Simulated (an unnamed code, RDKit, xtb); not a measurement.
# C2H8N2O2Si: ranking a sample of isomers, part 2 of 2

Which of a sample of isomers of C2H8N2O2Si is the most stable in the gas at 298.15 K, and what are its properties? The sample is small against all isomers, and the most stable one of this formula need not be in it.

xtb, the unnamed code and PySCF; isolated molecules. The steps go on from the part before.

## 7. Harmonic analysis of the finalists

The lowest few in one piece go on as finalists. In this search the thermal terms come from GFN2-xTB at its own nearest minimum. The first, c271a:

Input file start.xyz:

```xyz
15
c271a
C     -3.364375    -0.635872     0.587335
C     -1.992544    -0.969808     0.080397
N      1.084846    -1.743159     0.365839
N      1.545086     0.979250     0.545114
O     -1.722188    -1.960310    -0.559478
O     -1.083521    -0.056422     0.408381
Si     0.542935    -0.208743    -0.159989
H     -4.074318    -1.418316     0.297954
H     -3.681214     0.335664     0.180591
H     -3.336088    -0.531875     1.681906
H      0.457973     0.111957    -1.610537
H      0.501374    -2.537739     0.122416
H      2.073311    -1.960715     0.317418
H      1.738530     0.971847     1.539838
H      1.596355     1.912266     0.155718
```

On the command line:

```bash
$ xtb start.xyz --gfn 2 --ohess tight
```

Log, shortened:

```text
* xtb version 6.7.1
[...]
          :  # basis functions                  42          :
[...]
          :  # electrons                        42          :
[...]
          :  Hamiltonian                  GFN2-xTB          :
[...]
          :  net charge                          0          :
          :  unpaired electrons                  0          :
[...]
   *** convergence criteria satisfied after 12 iterations ***
[...]
   *** GEOMETRY OPTIMIZATION CONVERGED AFTER 19 ITERATIONS ***
[...]
   *** convergence criteria satisfied after 3 iterations ***
[...]
         ::                     SUMMARY                     ::
         :::::::::::::::::::::::::::::::::::::::::::::::::::::
         :: total energy             -24.164551514819 Eh    ::
         :: gradient norm              0.000362704202 Eh/a0 ::
         :: HOMO-LUMO gap              4.256546826029 eV    ::
         ::.................................................::
         :: SCC energy               -24.415068768041 Eh    ::
         :: -> isotropic ES            0.088822571984 Eh    ::
         :: -> anisotropic ES          0.001519174684 Eh    ::
         :: -> anisotropic XC          0.001509124596 Eh    ::
         :: -> dispersion             -0.009376711840 Eh    ::
         :: repulsion energy           0.250517253222 Eh    ::
         :: add. restraining           0.000000000000 Eh    ::
         :: total charge               0.000000000000 e     ::
         :::::::::::::::::::::::::::::::::::::::::::::::::::::
[...]
        21        2.0000           -0.3845571             -10.4643 (HOMO)
        22                         -0.2281316              -6.2078 (LUMO)
[...]
molecular dipole:
                 x           y           z       tot (Debye)
 q only:        0.469       0.620       0.368
   full:        0.069       0.705       0.489       2.187
molecular quadrupole (traceless):
[...]
          | TOTAL ENERGY              -24.164551514820 Eh   |
          | TOTAL ENTHALPY            -24.043081151446 Eh   |
          | TOTAL FREE ENERGY         -24.089905534455 Eh   |
          | GRADIENT NORM               0.000362780724 Eh/α |
[...]
```

## 8. Thermal terms of the finalists

As xtb prints them, at 298.15 K, with its own treatment of low modes:

```
 label                               SMILES     spin  lowest mode (cm⁻¹)  zero-point (kcal/mol)  G − E (kcal/mol)
 c271a                     CC(=O)O[SiH](N)N  singlet                  43                   69.1              46.8
 c615b                      CO[Si@H](N)NC=O  singlet                  63                   69.5              47.4
c271at  [CH3][C]([O])[O][SiH]([NH2])[NH2] ‡  triplet                  62                   66.8              44.8
```

‡ marks the bonded skeleton alone, with all bonds drawn single: no Lewis structure was assigned that passes a check against the bond lengths.

## 9. The final energy

Each finalist gets a single point at CCSD(T)/def2-SVP + MP2/def2-TZVPP - MP2/def2-SVP.

c271a, CCSD(T)/def2-SVP:

Input file input.yaml:

```yaml
crystal:
  periodic: [false, false, false]
  atoms:
    - symbol: C
      position_ang: [-3.364375, -0.635872, 0.587335]
    - symbol: C
      position_ang: [-1.992544, -0.969808, 0.080397]
    - symbol: N
      position_ang: [1.084846, -1.743159, 0.365839]
    - symbol: N
      position_ang: [1.545086, 0.979250, 0.545114]
    - symbol: O
      position_ang: [-1.722188, -1.960310, -0.559478]
    - symbol: O
      position_ang: [-1.083521, -0.056422, 0.408381]
    - symbol: Si
      position_ang: [0.542935, -0.208743, -0.159989]
    - symbol: H
      position_ang: [-4.074318, -1.418316, 0.297954]
    - symbol: H
      position_ang: [-3.681214, 0.335664, 0.180591]
    - symbol: H
      position_ang: [-3.336088, -0.531875, 1.681906]
    - symbol: H
      position_ang: [0.457973, 0.111957, -1.610537]
    - symbol: H
      position_ang: [0.501374, -2.537739, 0.122416]
    - symbol: H
      position_ang: [2.073311, -1.960715, 0.317418]
    - symbol: H
      position_ang: [1.738530, 0.971847, 1.539838]
    - symbol: H
      position_ang: [1.596355, 1.912266, 0.155718]
basis:
  gaussian: {orbitals: def2-SVP}
total_charge: 0
correlation: {method: ccsd_t, frozen_orbitals: {Si: 5, C: 1, O: 1, "N": 1, H: 0}}
```

On the command line:

```bash
$ dft run input.yaml --threads 4 --pin off --max-ram 7830MiB --events-out events.jsonl --progress --plain --runs-dir runs
```

Log, shortened:

```text
Warning: RAYON_NUM_THREADS=4 ignored (pool sized by the plan → 4); use --threads N
Functional definition: HF
  name "HF"
[...]
1418 factors; integrals over basis functions are off by at most 1.3e-3 eV
[...]
mean field -17081.65901956 eV, -627.7393906047 hartree, gradient 1.3e-6 eV, S^2 0.000000; 0 other end points of the search recorded, 0 dependent functions left out
11 core orbitals not correlated: weight in the atoms' cores, before any rotation towards them, 1.000 or more for the frozen orbitals, at most 0.000 for the correlated occupied ones
reference -17081.65901956 eV, -627.7393906047 hartree; 21, 21 occupied and 110, 110 virtual orbitals, 1418 factors
second order -28.96604628 eV of doubles, -0.00000000 eV of singles
cycle   1  -29.46754891 eV  change   -5.0e-1 eV  update   1.3e-1
[...]
cycle   9  -30.39489001 eV  change   -1.3e-5 eV  update   2.0e-5
perturbative correction -0.87085097 eV, -0.0320031830 hartree
Total energy: -17112.92476055 eV, -628.8883853933 hartree
```

It took 25 s on 4 threads of Arm Neoverse V2, shared host; peak memory 1.2 GiB.

## 10. c271a at MP2/def2-TZVPP

Input file input.yaml:

```yaml
crystal:
  periodic: [false, false, false]
  atoms:
    - {symbol: C, position_ang: [-3.364375, -0.635872, 0.587335]}
    - {symbol: C, position_ang: [-1.992544, -0.969808, 0.080397]}
    - {symbol: N, position_ang: [1.084846, -1.743159, 0.365839]}
    - {symbol: "N", position_ang: [1.545086, 0.979250, 0.545114]}
    - {symbol: O, position_ang: [-1.722188, -1.960310, -0.559478]}
    - {symbol: O, position_ang: [-1.083521, -0.056422, 0.408381]}
    - {symbol: Si, position_ang: [0.542935, -0.208743, -0.159989]}
    - {symbol: H, position_ang: [-4.074318, -1.418316, 0.297954]}
    - {symbol: H, position_ang: [-3.681214, 0.335664, 0.180591]}
    - {symbol: H, position_ang: [-3.336088, -0.531875, 1.681906]}
    - {symbol: H, position_ang: [0.457973, 0.111957, -1.610537]}
    - {symbol: H, position_ang: [0.501374, -2.537739, 0.122416]}
    - {symbol: H, position_ang: [2.073311, -1.960715, 0.317418]}
    - {symbol: H, position_ang: [1.738530, 0.971847, 1.539838]}
    - {symbol: H, position_ang: [1.596355, 1.912266, 0.155718]}
basis:
  gaussian: {orbitals: def2-TZVPP}
magnetization: {spin_polarized: false}
correlation: {method: mp2, frozen_orbitals: {Si: 5, C: 1, O: 1, "N": 1, H: 0}}
```

On the command line:

```bash
$ dft run input.yaml --threads 4 --pin off --max-ram 7830MiB --events-out events.jsonl --progress --plain --runs-dir runs
```

Log:

```text
Warning: RAYON_NUM_THREADS=4 ignored (pool sized by the plan → 4); use --threads N
Functional definition: HF
  name "HF"
  exchange = exact_x
  correlation = 0
2035 factors; integrals over basis functions are off by at most 1.4e-3 eV
mean field evaluation 1: about -17087.9586 eV, gradient 6.1e1 eV
mean field evaluation 2: about -17088.3180 eV, gradient 6.2e1 eV
mean field evaluation 4: about -17095.6831 eV, gradient 5.4e0 eV
mean field evaluation 8: about -17095.7942 eV, gradient 5.7e-1 eV
mean field evaluation 16: about -17095.7959 eV, gradient 2.2e-6 eV
mean field -17095.79594907 eV, -628.2589131816 hartree, gradient 2.2e-6 eV, S^2 0.000000; 0 other end points of the search recorded, 0 dependent functions left out
11 core orbitals not correlated: weight in the atoms' cores, before any rotation towards them, 1.000 or more for the frozen orbitals, at most 0.000 for the correlated occupied ones
reference -17095.79594907 eV, -628.2589131816 hartree; 21, 21 occupied and 308, 308 virtual orbitals, 2035 factors
second order -36.37831848 eV of doubles, -0.00000000 eV of singles
Total energy: -17132.17426755 eV, -629.5957917277 hartree
```

Run time: 6.3 s. Hardware: 4 threads of Arm Neoverse V2, shared host; peak memory 1.1 GiB.

## 11. c615b at CCSD(T)/def2-SVP

Input file input.yaml:

```yaml
basis:
  gaussian: {orbitals: def2-SVP}
crystal:
  periodic: [false, false, false]
  atoms:
    - {symbol: C, position_ang: [-1.875140, -1.101491, -0.292476]}
    - {symbol: C, position_ang: [1.092143, 1.930423, 2.774234]}
    - {symbol: N, position_ang: [1.345928, -0.395767, 0.150114]}
    - {symbol: N, position_ang: [0.081602, 1.127862, 2.352936]}
    - {symbol: O, position_ang: [-1.350193, -0.365118, 0.778614]}
    - {symbol: O, position_ang: [2.009097, 2.279922, 2.062576]}
    - {symbol: Si, position_ang: [0.025163, 0.557814, 0.678190]}
    - {symbol: H, position_ang: [-1.089445, -1.652627, -0.838664]}
    - {symbol: H, position_ang: [-2.401837, -0.450800, -1.014168]}
    - {symbol: H, position_ang: [-2.601967, -1.829997, 0.098746]}
    - {symbol: H, position_ang: [-0.096956, 1.701316, -0.260807]}
    - {symbol: H, position_ang: [2.153465, 0.097697, -0.216935]}
    - {symbol: H, position_ang: [1.642764, -1.186936, 0.712441]}
    - {symbol: H, position_ang: [-0.653420, 0.895889, 3.012725]}
    - {symbol: H, position_ang: [1.014226, 2.246680, 3.843120]}
correlation: {method: ccsd_t, frozen_orbitals: {Si: 5, C: 1, O: 1, "N": 1, H: 0}}
total_charge: 0
```

On the command line:

```bash
$ dft run input.yaml --threads 4 --pin off --max-ram 7830MiB --events-out events.jsonl --progress --plain --runs-dir runs
```

Log, shortened:

```text
Warning: RAYON_NUM_THREADS=4 ignored (pool sized by the plan → 4); use --threads N
Functional definition: HF
  name "HF"
[...]
1414 factors; integrals over basis functions are off by at most 1.2e-3 eV
[...]
mean field -17080.97539922 eV, -627.7142680205 hartree, gradient 3.4e-6 eV, S^2 0.000000; 0 other end points of the search recorded, 0 dependent functions left out
11 core orbitals not correlated: weight in the atoms' cores, before any rotation towards them, 1.000 or more for the frozen orbitals, at most 0.000 for the correlated occupied ones
reference -17080.97539922 eV, -627.7142680205 hartree; 21, 21 occupied and 110, 110 virtual orbitals, 1414 factors
second order -28.89976341 eV of doubles, -0.00000000 eV of singles
cycle   1  -29.41999480 eV  change   -5.2e-1 eV  update   1.3e-1
[...]
cycle   9  -30.36976433 eV  change    7.1e-6 eV  update   2.4e-5
perturbative correction -0.86597159 eV, -0.0318238690 hartree
Total energy: -17112.21113515 eV, -628.8621601434 hartree
```

Run time: 22 s. Hardware: 4 threads of Arm Neoverse V2, shared host; peak memory 1.2 GiB.

## 12. Putting it together

Energies in kcal/mol from c271a; G adds the thermal terms to the CCSD(T)/def2-SVP + MP2/def2-TZVPP - MP2/def2-SVP energy. The columns left of the relaxed level are at the tight-binding geometries.

```
 label                               SMILES     spin  r2SCAN-D4/def2-SVP  PBE0-D3(BJ)/def2-SVP  HF/def2-SVP  MP2/def2-SVP  CCSD(T)/def2-SVP + MP2/def2-TZVPP - MP2/def2-SVP      G  share at equilibrium     T1
 c271a                     CC(=O)O[SiH](N)N  singlet                 0.0                   0.0          0.0           0.0                                               0.0    0.0               100.0 %  0.014
 c615b                      CO[Si@H](N)NC=O  singlet                17.1                  16.3         15.8          17.3                                              17.3   17.8               < 0.1 %  0.014
c271at  [CH3][C]([O])[O][SiH]([NH2])[NH2] ‡  triplet               119.1                  96.7         73.9         110.4                                             102.5  100.4               < 0.1 %  0.018
```

‡ marks the bonded skeleton alone, with all bonds drawn single: no Lewis structure was assigned that passes a check against the bond lengths.

Lowest found: c271a, `CC(=O)O[SiH](N)N`, a singlet. Bond lengths: C1–C2 1.500 Å, C2–O5 1.210 Å, C2–O6 1.330 Å, N3–Si7 1.710 Å, N4–Si7 1.707 Å, O6–Si7 1.730 Å, C1–H8 1.095 Å, C1–H9 1.100 Å, C1–H10 1.100 Å, Si7–H11 1.488 Å, N3–H12 1.015 Å, N3–H13 1.013 Å, N4–H14 1.013 Å, N4–H15 1.012 Å. Some angles: C1–C2–O5 124.4°, C1–C2–O6 112.9°, O5–C2–O6 122.7°, C2–O6–Si7 120.1°, N3–Si7–N4 108.1°, N3–Si7–O6 106.0°, N4–Si7–O6 110.8°, C2–C1–H8 110.1°, C2–C1–H9 109.6°, C2–C1–H10 109.5°.

```xyz
15

C    -3.3644   -0.6359    0.5873
C    -1.9925   -0.9698    0.0804
N     1.0848   -1.7432    0.3658
N     1.5451    0.9792    0.5451
O    -1.7222   -1.9603   -0.5595
O    -1.0835   -0.0564    0.4084
Si    0.5429   -0.2087   -0.1600
H    -4.0743   -1.4183    0.2980
H    -3.6812    0.3357    0.1806
H    -3.3361   -0.5319    1.6819
H     0.4580    0.1120   -1.6105
H     0.5014   -2.5377    0.1224
H     2.0733   -1.9607    0.3174
H     1.7385    0.9718    1.5398
H     1.5964    1.9123    0.1557
```

## 13. What came out

What follows sums up all 2 parts.

```
                                 quantity                                                                    value
                   lowest structure found                                                CC(=O)O[SiH](N)N, singlet
                            next finalist                      CO[Si@H](N)NC=O, singlet, 17.8 kcal/mol higher in G
share at equilibrium, among the finalists                                                                  100.0 %
                                   funnel  14 starts, 13 minima at GFN2-xTB, 6 screening runs, 3 relaxed, 3 ranked
```

**Reading.** The search ends on `CC(=O)O[SiH](N)N`. The margin of 17.8 kcal/mol over the next finalist is beyond the usual error of the last level; it says nothing of structures that weren't ranked. r2SCAN-D4/def2-SVP, PBE0-D3(BJ)/def2-SVP, HF/def2-SVP and MP2/def2-SVP already put its bonding pattern lowest among the structures in one piece. 3 minima inside the window were never screened. Lowest found is not proven lowest: the search is finite, and each finalist counts with one conformer. Only 4 drawn patterns were tried, so whole families of isomers are missing, and the result ranks this sample alone. The lowest isomer need not be the one that is made and kept in a bottle, which depends on barriers.
